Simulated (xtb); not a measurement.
# C2H3FSn (SMILES C#[C][SnH2][F]): GFN1-xTB

Wanted: an optimisation with harmonic vibrations of C2H3FSn. 

The results are computed with xtb 6.7.1.

13 further runs of the same task are left out: 13 set aside as unsound or not needed.

**1. The structure to begin with**

C2H3FSn: 7 atoms, total charge 0, spin state singlet. As SMILES, `C#[C][SnH2][F]`. The coordinates come from a PBE0-D4/def2-TZVP relaxation. The run starts from this shape.

Bond lengths: C1–C2 1.206 Å, C2–Sn3 2.069 Å, Sn3–F4 1.920 Å, C1–H5 1.067 Å, Sn3–H6 1.696 Å, Sn3–H7 1.696 Å. Angles: C1–C2–Sn3 178.5°, C2–Sn3–F4 105.1°, C2–C1–H5 179.4°, C2–Sn3–H6 111.6°, C2–Sn3–H7 111.6°, F4–Sn3–H6 105.3°, F4–Sn3–H7 105.3°, H6–Sn3–H7 116.8°.

**2. An optimisation with harmonic vibrations at GFN1-xTB**

Input file .CHRG:

```
0
```

Input file .UHF:

```
0
```

Input file geom.xyz:

```xyz
7

C      0.540900    -2.061700     0.309600
C      0.260900    -0.899800     0.149300
Sn    -0.181000     1.107500    -0.090800
F     -1.624000     1.153600    -1.356400
H      0.780800    -3.092100     0.444400
H     -0.810500     1.782100     1.331900
H      1.094200     1.942400    -0.833800
```

Command:

```
$ xtb geom.xyz --ohess vtight --gfn1 | tee geom.out
```

Output:

```text
* xtb version 6.7.1
[...]
[WARNING] Please study the warnings concerning your input carefully
-1- prog_main_parseArguments: The use of '--gfn1' is discouraged, please use '--gfn 1' next time
########################################################################
[...]
          :  # basis functions                  28          :
[...]
          :  # electrons                        22          :
[...]
          :  Hamiltonian                  GFN1-xTB          :
[...]
          :  net charge                          0          :
          :  unpaired electrons                  0          :
[...]
   *** convergence criteria satisfied after 9 iterations ***
[...]
   *** GEOMETRY OPTIMIZATION CONVERGED AFTER 14 ITERATIONS ***
[...]
   *** convergence criteria satisfied after 3 iterations ***
[...]
         ::                     SUMMARY                     ::
         :::::::::::::::::::::::::::::::::::::::::::::::::::::
         :: total energy             -13.391676112777 Eh    ::
         :: gradient norm              0.000071128154 Eh/a0 ::
         :: HOMO-LUMO gap              5.943831782811 eV    ::
         ::.................................................::
         :: SCC energy               -13.540470571974 Eh    ::
         :: -> electrostatic           0.029532634167 Eh    ::
         :: repulsion energy           0.150615667423 Eh    ::
         :: dispersion energy         -0.001821208226 Eh    ::
         :: halogen bond corr.         0.000000000000 Eh    ::
         :: add. restraining           0.000000000000 Eh    ::
         :: total charge               0.000000000000 e     ::
         :::::::::::::::::::::::::::::::::::::::::::::::::::::
[...]
        11        2.0000           -0.4690356             -12.7631 (HOMO)
        12                         -0.2506038              -6.8193 (LUMO)
[...]
     #   Z sym  total        # sym  WBO       # sym  WBO       # sym  WBO
 ---------------------------------------------------------------------------
     1   6 C    3.985 --     2 C    2.926     5 H    0.976
     2   6 C    3.966 --     1 C    2.926     3 Sn   0.738     7 H    0.121
                             6 H    0.121
     3  50 Sn   3.013 --     4 F    0.905     2 C    0.738     6 H    0.655
                             7 H    0.655
     4   9 F    1.109 --     3 Sn   0.905
     5   1 H    0.994 --     1 C    0.976
     6   1 H    0.998 --     3 Sn   0.655     7 H    0.141     2 C    0.121
     7   1 H    0.998 --     3 Sn   0.655     6 H    0.141     2 C    0.121
 ---------------------------------------------------------------------------
[...]
 projected vibrational frequencies (cm⁻¹)
eigval :       -0.00    -0.00    -0.00     0.00     0.00     0.00
eigval :       95.03   183.93   242.46   412.35   456.39   467.57
eigval :      480.19   564.61   668.13   690.13   695.06  1874.38
eigval :     2004.50  2208.00  3342.65
 reduced masses (amu)
   1: 78.55   2: 20.17   3: 86.35   4: 50.36   5: 24.51   6: 81.03   7: 25.93   8:  9.10
Molecule has the following symmetry elements: (sigma)
It seems to be the Cs point group
[...]
         ::                  THERMODYNAMIC                  ::
         :::::::::::::::::::::::::::::::::::::::::::::::::::::
         :: total free energy         -13.389574862097 Eh   ::
         ::.................................................::
         :: total energy              -13.391676112777 Eh   ::
         :: zero point energy           0.032772307046 Eh   ::
         :: G(RRHO) w/o ZPVE           -0.030671056367 Eh   ::
         :: G(RRHO) contrib.            0.002101250680 Eh   ::
         :::::::::::::::::::::::::::::::::::::::::::::::::::::
[...]
          | TOTAL ENERGY              -13.391676112777 Eh   |
          | TOTAL ENTHALPY            -13.351714992082 Eh   |
          | TOTAL FREE ENERGY         -13.389574862097 Eh   |
          | GRADIENT NORM               0.000071126578 Eh/α |
[...]
```

Standard error:

```text
normal termination of xtb
```

It also wrote xtbopt.xyz:

```text
7
 energy: -13.391676112777 gnorm: 0.000071128154 xtb: 6.7.1
C            0.53275436716772       -2.06730653545047        0.30210120232035
C            0.28707650234852       -0.89705877912389        0.17262930355086
Sn          -0.12453378630090        1.11068990718453       -0.04094166891338
F           -1.54820237441528        1.12616624517186       -1.29186588041294
H            0.74514149006594       -3.10017873885629        0.41264777123103
H           -0.85179577823395        1.80113461097560        1.26442972210774
H            1.02085906344742        1.95855288919842       -0.86480054517829
```

Run time: 0.24 s. Hardware: 1 thread of Intel Xeon Platinum 8488C (Sapphire Rapids), shared host.

**3. What came out**

Level: GFN1-xTB.

| quantity | value |
| --- | --- |
| total energy at the end | -13.39168 Eh |
| dipole moment | 4.24 D |
| HOMO energy | -12.76 eV |
| LUMO energy | -6.82 eV |
| HOMO–LUMO gap | 5.94 eV |
| dispersion energy | -4.78 kJ/mol |
| lowest harmonic wavenumber | 95 cm⁻¹ |
| highest harmonic wavenumber | 3343 cm⁻¹ |
| zero-point energy | 86.0 kJ/mol |

In words: At the final geometry: Bond lengths: C1–C2 1.203 Å, C2–Sn3 2.061 Å, Sn3–F4 1.895 Å, C1–H5 1.060 Å, Sn3–H6 1.646 Å, Sn3–H7 1.646 Å. Angles: C1–C2–Sn3 179.6°, C2–Sn3–F4 103.1°, C2–C1–H5 179.7°, C2–Sn3–H6 114.5°, C2–Sn3–H7 114.5°, F4–Sn3–H6 100.8°, F4–Sn3–H7 100.8°, H6–Sn3–H7 119.2°. All 15 modes are real, so the shape is a minimum at this level.
